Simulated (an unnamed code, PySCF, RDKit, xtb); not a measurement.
# CH3FGa−: from the formula to a structure, part 2 of 2

Task: start from the formula CH3FGa− (charge -1), draw up candidate structures, narrow them down in stages, and characterise the one that lies lowest at 298.15 K.

xtb, the unnamed code and PySCF; isolated molecules. Earlier steps stand in the parts before.

## Step 13: Putting it together

Energies in kcal/mol from c441; G adds the thermal terms to the CCSD(T)/def2-SVPD + MP2/def2-TZVPPD - MP2/def2-SVPD energy. The columns left of the relaxed level are at the tight-binding geometries.

```
label          SMILES     spin  r2SCAN-D4/def2-SVPD  r2SCAN-D4/def2-SVPD, relaxed  HF/def2-SVPD  MP2/def2-SVPD  CCSD(T)/def2-SVPD + MP2/def2-TZVPPD - MP2/def2-SVPD     G  share at equilibrium     T1
 c441  [CH3][Ga][F] ‡  singlet                  0.0                           0.0           0.0            0.0                                                  0.0   0.0               100.0 %  0.016
 c743  [CH2-][GaH][F]  singlet                 29.1                          19.7          24.3           16.9                                                 18.8  17.1               < 0.1 %  0.016
c441t  [CH3][Ga][F] ‡  triplet                 41.1                          37.0          23.3           36.4                                                 40.4  40.7               < 0.1 %  0.017
```

‡ marks the bonded skeleton alone, with all bonds drawn single: no Lewis structure was assigned that passes a check against the bond lengths.

Lowest found: c441, `[CH3][Ga][F]` ‡, a singlet of point group Cs. Bond lengths: C1–Ga3 2.091 Å, F2–Ga3 1.895 Å, C1–H4 1.108 Å, C1–H5 1.108 Å, C1–H6 1.106 Å. Angles: C1–Ga3–F2 93.5°, Ga3–C1–H4 109.2°, Ga3–C1–H5 109.2°, Ga3–C1–H6 115.2°, H4–C1–H5 106.4°, H4–C1–H6 108.2°, H5–C1–H6 108.2°.

```xyz
6

C     0.7277   -0.6404   -0.0900
F    -1.1350    1.4936   -0.7437
Ga   -1.3339   -0.2971   -0.1564
H     1.1592   -0.4597   -1.0946
H     1.1982    0.0973    0.5900
H     1.0268   -1.6537    0.2379
```

‡ marks the bonded skeleton alone, with all bonds drawn single: no Lewis structure was assigned that passes a check against the bond lengths.

## Step 14: Density, orbitals and dipole (PBE0/def2-TZVPD)

File input.yaml:

```yaml
crystal:
  periodic: [false, false, false]
  atoms:
    - {symbol: C, position_ang: [0.727726, -0.640373, -0.089993]}
    - {symbol: F, position_ang: [-1.134986, 1.493613, -0.743746]}
    - {symbol: Ga, position_ang: [-1.333894, -0.297073, -0.156372]}
    - {symbol: H, position_ang: [1.159160, -0.459742, -1.094585]}
    - {symbol: H, position_ang: [1.198233, 0.097296, 0.589974]}
    - {symbol: H, position_ang: [1.026771, -1.653700, 0.237882]}
basis:
  gaussian:
    orbitals: def2-TZVPD
total_charge: -1
hamiltonian:
  xc: pbe0
output: {forces: true, orbitals: {seedname: orbitals}}
```

On the command line:

```
$ dft run input.yaml --threads 1 --pin off --max-ram 2610MiB --events-out events.jsonl --progress --plain --runs-dir runs
```

The program printed, cut to the lines that bear on the results:

```text
Warning: RAYON_NUM_THREADS=1 ignored (pool sized by the plan → 1); use --threads N
Functional definition: PBE0
  name "PBE0"
[...]
948 factors; their error is unknown
[...]
mean field -56173.47670944 eV, -2064.3371933220 hartree, gradient 3.2e-5 eV, S^2 0.000000; 0 other end points of the search recorded, 0 dependent functions left out
[...]
reference -56173.47674497 eV, -2064.3371946276 hartree; 25, 25 occupied and 133, 133 virtual orbitals, 948 factors
[...]
Atom 1 at    -1.134986     1.493613    -0.743746 Å, force    -0.063601    -0.142095     0.047508 eV/Å
Atom 2 at    -1.333894    -0.297073    -0.156372 Å, force     0.045129     0.176010    -0.058057 eV/Å
Atom 3 at     1.159160    -0.459742    -1.094585 Å, force    -0.120978    -0.054065     0.221667 eV/Å
Atom 4 at     1.198233     0.097296     0.589974 Å, force    -0.129549    -0.174154    -0.140473 eV/Å
Atom 5 at     1.026771    -1.653700     0.237882 Å, force    -0.100176     0.225092    -0.072081 eV/Å
Dipole moment:     0.232159    -0.196157     0.058852 e Å
```

Run time: 5.7 s. Hardware: 1 thread of Intel Xeon Platinum 8259CL at 2.50GHz (Skylake/Cascade Lake), shared host.

## Step 15: Frequencies after a tight-binding relaxation (GFN2-xTB)

File start.xyz:

```xyz
6
c441
C      0.727726    -0.640373    -0.089993
F     -1.134986     1.493613    -0.743746
Ga    -1.333894    -0.297073    -0.156372
H      1.159160    -0.459742    -1.094585
H      1.198233     0.097296     0.589974
H      1.026771    -1.653700     0.237882
```

On the command line:

```
$ xtb start.xyz --gfn 2 --ohess tight --chrg -1
```

The program printed, cut to the lines that bear on the results:

```text
[...]
         ::                     SUMMARY                     ::
         :::::::::::::::::::::::::::::::::::::::::::::::::::::
         :: total energy              -9.857931724918 Eh    ::
         :: gradient norm              0.000133664363 Eh/a0 ::
         :: HOMO-LUMO gap              4.154048441779 eV    ::
         ::.................................................::
         :: SCC energy                -9.903861143727 Eh    ::
         :: -> isotropic ES            0.149716048305 Eh    ::
         :: -> anisotropic ES          0.006352565690 Eh    ::
         :: -> anisotropic XC          0.001534839320 Eh    ::
         :: -> dispersion             -0.002679927091 Eh    ::
         :: repulsion energy           0.045929418809 Eh    ::
         :: add. restraining           0.000000000000 Eh    ::
         :: total charge              -1.000000000000 e     ::
         :::::::::::::::::::::::::::::::::::::::::::::::::::::
[...]
          | TOTAL ENERGY               -9.857931724918 Eh   |
          | TOTAL ENTHALPY             -9.818573577427 Eh   |
          | TOTAL FREE ENERGY          -9.855118200488 Eh   |
          | GRADIENT NORM               0.000133663084 Eh/α |
[...]
```

## Step 16: Electronic excitations (TD-CAM-B3LYP/def2-SVPD)

An in-house driver calls PySCF's response routines at TD-CAM-B3LYP/def2-SVPD; it has no typed input.

The program printed:

```text
coarse grid: 25312 points
cycle   1  E = -2064.2673768884  dE = -6.902e-01  |g| = 8.156e-01  |ddm| = 2.367e+00
cycle   2  E = -2064.0763413324  dE =  1.910e-01  |g| = 1.391e+00  |ddm| = 2.060e+00
cycle   3  E = -2064.4033101294  dE = -3.270e-01  |g| = 1.403e-01  |ddm| = 1.039e+00
cycle   4  E = -2064.4072009917  dE = -3.891e-03  |g| = 4.490e-02  |ddm| = 1.865e-01
cycle   5  E = -2064.4077092029  dE = -5.082e-04  |g| = 5.174e-03  |ddm| = 1.418e-01
cycle   6  E = -2064.4077282862  dE = -1.908e-05  |g| = 2.802e-03  |ddm| = 5.933e-02
cycle   7  E = -2064.4077308086  dE = -2.522e-06  |g| = 1.010e-03  |ddm| = 1.784e-02
final grid: 52224 points
cycle   8  E = -2064.4077493972  dE = -2.887e-07  |g| = 9.743e-04  |ddm| = 8.319e-03
cycle   9  E = -2064.4077493849  dE =  1.229e-08  |g| = 1.111e-03  |ddm| = 3.327e-03
cycle  10  E = -2064.4077495939  dE = -2.090e-07  |g| = 1.082e-04  |ddm| = 1.160e-03
cycle  11  E = -2064.4077495973  dE = -3.430e-09  |g| = 4.750e-05  |ddm| = 4.731e-04
cycle  12  E = -2064.4077495988  dE = -1.549e-09  |g| = 9.952e-06  |ddm| = 6.987e-04
cycle  13  E = -2064.4077495989  dE = -3.865e-11  |g| = 2.635e-06  |ddm| = 8.088e-05
converged SCF energy = -2064.4077495989

Static polarisability (au): isotropic 82.934, principal 70.893 72.527 105.380

Singlet excitations
state   eV       nm        f      main configurations
  1   2.9951    414.0   0.09296   H->L 0.97
  2   3.7656    329.3   0.01903   H->L+1 0.97
  3   4.1632    297.8   0.45393   H->L+2 0.93
  4   4.5023    275.4   0.26473   H->L+3 0.94
  5   5.3660    231.1   0.00819   H->L+4 0.96
  6   5.5172    224.7   0.00063   H->L+6 0.59, H->L+7 0.40
  7   5.6463    219.6   0.01453   H->L+7 0.58, H->L+6 0.39
  8   5.7185    216.8   0.01776   H->L+5 0.77, H->L+8 0.20

Triplet excitations (Tamm-Dancoff, eV): 1.8961 3.2408 3.5325
```

The roots found:

```csv
excited state,energy (eV),strength
1,2.995,0.0930
2,3.766,0.0190
3,4.163,0.4539
4,4.502,0.2647
5,5.366,0.0082
6,5.517,0.0006
7,5.646,0.0145
8,5.718,0.0178
```

## Step 17: NMR shieldings (GIAO PBE0/pcSseg-1)

An in-house driver calls PySCF's response routines at GIAO PBE0/pcSseg-1; it has no typed input.

The program printed:

```text
coarse grid: 25312 points
cycle   1  E = -2063.8797500480  dE = -6.794e-01  |g| = 1.145e+00  |ddm| = 2.115e+00
cycle   2  E = -2063.4067363804  dE =  4.730e-01  |g| = 1.993e+00  |ddm| = 1.959e+00
cycle   3  E = -2064.0326860027  dE = -6.259e-01  |g| = 3.623e-01  |ddm| = 1.428e+00
cycle   4  E = -2064.0529769107  dE = -2.029e-02  |g| = 9.783e-02  |ddm| = 2.903e-01
cycle   5  E = -2064.0546247791  dE = -1.648e-03  |g| = 2.032e-02  |ddm| = 1.089e-01
cycle   6  E = -2064.0547311944  dE = -1.064e-04  |g| = 5.689e-03  |ddm| = 2.784e-02
cycle   7  E = -2064.0547377957  dE = -6.601e-06  |g| = 1.802e-03  |ddm| = 6.138e-03
final grid: 52224 points
cycle   8  E = -2064.0547191234  dE =  2.013e-07  |g| = 2.536e-03  |ddm| = 3.400e-03
cycle   9  E = -2064.0547185222  dE =  6.012e-07  |g| = 3.434e-03  |ddm| = 3.931e-03
cycle  10  E = -2064.0547198846  dE = -1.362e-06  |g| = 1.970e-04  |ddm| = 2.095e-03
cycle  11  E = -2064.0547198906  dE = -5.969e-09  |g| = 2.867e-05  |ddm| = 1.338e-04
cycle  12  E = -2064.0547198907  dE = -1.664e-10  |g| = 2.041e-06  |ddm| = 3.220e-05
converged SCF energy = -2064.0547198907

GIAO shielding tensors (ppm)
atom      isotropic    diamagn.    paramagn.     s11        s22        s33       span
  0 C      161.634     251.748     -90.114    134.065    157.815    193.022     58.957
  1 F      165.720     481.383    -315.664   -132.950    212.862    417.248    550.199
  2 Ga    1202.713    2637.214   -1434.501    360.763   1320.634   1926.742   1565.979
  3 H       32.501      31.759       0.742     29.142     31.599     36.762      7.621
  4 H       32.486      31.900       0.586     29.129     31.577     36.752      7.623
  5 H       32.204      31.955       0.249     30.305     30.483     35.824      5.519
```

Isotropic shieldings (absolute, not shifts):

```csv
atoms,shielding (ppm)
C1,161.6
F2,165.7
Ga3,1202.7
H4,32.50
H5,32.49
H6,32.20
```

## Step 18: One electron fewer at the same geometry (PBE0/def2-TZVPD)

File input.yaml:

```yaml
basis:
  gaussian:
    orbitals: def2-TZVPD
crystal:
  periodic: [false, false, false]
  atoms:
    - symbol: C
      position_ang: [0.727726, -0.640373, -0.089993]
    - symbol: F
      position_ang: [-1.134986, 1.493613, -0.743746]
    - symbol: Ga
      position_ang: [-1.333894, -0.297073, -0.156372]
    - symbol: H
      position_ang: [1.159160, -0.459742, -1.094585]
    - symbol: H
      position_ang: [1.198233, 0.097296, 0.589974]
    - symbol: H
      position_ang: [1.026771, -1.653700, 0.237882]
magnetization:
  spin_polarized: true
  initial_magnetization: 1
hamiltonian:
  xc: pbe0
```

On the command line:

```
$ dft run input.yaml --threads 1 --pin off --max-ram 2610MiB --events-out events.jsonl --progress --plain --runs-dir runs
```

The program printed, cut to the lines that bear on the results:

```text
Warning: RAYON_NUM_THREADS=1 ignored (pool sized by the plan → 1); use --threads N
[... 2 set-up lines as earlier in the session ...]
[...]
948 factors; their error is unknown
[...]
mean field -56171.71591199 eV, -2064.2724852089 hartree, gradient 3.9e-5 eV, S^2 0.757368; 0 other end points of the search recorded, 0 dependent functions left out
reference -56171.71594799 eV, -2064.2724865320 hartree; 25, 24 occupied and 133, 134 virtual orbitals, 948 factors
Total energy: -56171.71594799 eV, -2064.2724865320 hartree
```

Wall time 8.1 s (1 thread of Intel Xeon Platinum 8259CL at 2.50GHz (Skylake/Cascade Lake), shared host).

Difference from the parent: 1.76 eV.

## Step 19: The triplet at the same geometry (PBE0/def2-TZVPD)

File input.yaml:

```yaml
crystal:
  periodic: [false, false, false]
  atoms:
    - {symbol: C, position_ang: [0.727726, -0.640373, -0.089993]}
    - {symbol: F, position_ang: [-1.134986, 1.493613, -0.743746]}
    - {symbol: Ga, position_ang: [-1.333894, -0.297073, -0.156372]}
    - {symbol: H, position_ang: [1.159160, -0.459742, -1.094585]}
    - {symbol: H, position_ang: [1.198233, 0.097296, 0.589974]}
    - {symbol: H, position_ang: [1.026771, -1.653700, 0.237882]}
basis:
  gaussian:
    orbitals: def2-TZVPD
total_charge: -1
magnetization:
  spin_polarized: true
  initial_magnetization: 2
hamiltonian:
  xc: {name: PBE0}
```

On the command line:

```
$ dft run input.yaml --threads 1 --pin off --max-ram 2610MiB --events-out events.jsonl --progress --plain --runs-dir runs
```

The program printed, cut to the lines that bear on the results:

```text
Warning: RAYON_NUM_THREADS=1 ignored (pool sized by the plan → 1); use --threads N
[... 2 set-up lines as earlier in the session ...]
[...]
948 factors; their error is unknown
[...]
mean field -56171.69933149 eV, -2064.2718758869 hartree, gradient 2.7e-5 eV, S^2 2.003184; 4 other end points of the search recorded, 0 dependent functions left out
reference -56171.69937255 eV, -2064.2718773958 hartree; 26, 24 occupied and 132, 134 virtual orbitals, 948 factors
Total energy: -56171.69937255 eV, -2064.2718773958 hartree
```

It took 9.9 s on 1 thread of Intel Xeon Platinum 8259CL at 2.50GHz (Skylake/Cascade Lake), shared host.

It lies 1.78 eV above the singlet.

## Step 20: Stability of the closed-shell solution (PBE0/def2-SVP)

File run.py:

```python
from pyscf import gto, dft

mol = gto.Mole()
mol.atom = '''
C        0.727726      -0.640373      -0.089993
F       -1.134986       1.493613      -0.743746
Ga      -1.333894      -0.297073      -0.156372
H        1.159160      -0.459742      -1.094585
H        1.198233       0.097296       0.589974
H        1.026771      -1.653700       0.237882
'''
mol.max_memory = 1860
mol.spin = 0
mol.basis = 'def2-svp'
mol.charge = -1
mol.verbose = 3
mol.build()

ks = dft.RKS(mol)
ks.xc = 'pbe0'
ks = ks.density_fit(auxbasis='def2-universal-jkfit')
ks.grids.level = 3
ks.max_cycle = 100
ks.kernel()
if not ks.converged:
    ks = ks.newton().run(ks.mo_coeff, ks.mo_occ)

e_tot = ks.e_tot
print('E = %.10f Eh' % e_tot)
mo_i, mo_e, stable_i, stable_e = ks.stability(internal=True, external=True, return_status=True)
print('stable: internal', stable_i, 'external', stable_e)
```

On the command line:

```
$ OMP_NUM_THREADS=1 python run.py
```

The program printed:

```text
converged SCF energy = -2063.90522859687
E = -2063.9052285969 Eh
<class 'pyscf.df.df_jk.DFRKS'> wavefunction is stable in the internal stability analysis
<class 'pyscf.df.df_jk.DFRKS'> wavefunction is stable in the real -> complex stability analysis
<class 'pyscf.df.df_jk.DFRKS'> wavefunction is stable in the RHF/RKS -> UHF/UKS stability analysis
stable: internal True external True
```

## Step 21: Outcome

This closing draws on all 2 parts.

```
                                                               quantity                                                                              value
                                                 lowest structure found                                                        [CH3][Ga][F] ‡, singlet, Cs
                                                          next finalist                                 [CH2-][GaH][F], singlet, 17.1 kcal/mol higher in G
                              share at equilibrium, among the finalists                                                                            100.0 %
                                                                 funnel  17 starts, 9 minima at GFN2-xTB, 8 screening runs, 1 rescued, 3 relaxed, 3 ranked
         harmonic wavenumbers, lowest and highest (r2SCAN-D4/def2-SVPD)                                                                   80 and 3059 cm⁻¹
                                    rotational constants, same geometry                                                         0.3619, 0.221, 0.1408 cm⁻¹
                                          HOMO energy (PBE0/def2-TZVPD)                                                                            0.02 eV
                                          LUMO energy (PBE0/def2-TZVPD)                                                                            3.85 eV
HOMO–LUMO gap (to an unbound level, set by the basis) (PBE0/def2-TZVPD)                                                                            3.83 eV
                             lowest excitation (TD-CAM-B3LYP/def2-SVPD)                                                                3.00 eV (f = 0.093)
                           strongest of the states computed, same level                                                                4.16 eV (f = 0.454)
                    lowest triplet excitation, same level, Tamm-Dancoff                                                                            1.90 eV
                                             vertical detachment energy                                                                            1.76 eV
                                          vertical triplet less singlet                                                                           +1.78 eV
```

The search ends on `[CH3][Ga][F]` ‡. It came from a random start; the drawn patterns missed it. Among the finalists first place is clear (17.1 kcal/mol); structures outside the list aren't covered. r2SCAN-D4/def2-SVPD, r2SCAN-D4/def2-SVPD, relaxed, HF/def2-SVPD and MP2/def2-SVPD already put its bonding pattern lowest among the structures in one piece. In an anion, excitations above the detachment energy lie in the continuum and hang on the basis, so they needn't be bound states. Lowest found is not proven lowest: the search is finite, and each finalist counts with one conformer. Patterns outside the rules of the enumeration were met only by chance.

‡ marks the bonded skeleton alone, with all bonds drawn single: no Lewis structure was assigned that passes a check against the bond lengths.
